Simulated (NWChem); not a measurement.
|  | SMILES | formula | geometry optimised at |
|---|---|---|---|
| A | [Br][AlH2] | AlH2Br | PBE0/def2-SVP |
| B | [SiH2](C#C)OC#N | C3H3NOSi | PBE0/def2-SVP |
| C | N#CO[SiH](F)F | CHF2NOSi | PBE0/def2-SVP |
| D | C1CCCS1(=O)=O | C4H8O2S | B3LYP/6-31G* (spherical d) |

### Question
Rank by dipole moment, lowest first, as NWChem gives it at TPSSh/6-31G*. Flexible species stand in one conformer each, which need not be the lowest.

### Answer
A (1.43 D), C (3.40 D), B (4.88 D), D (5.18 D)
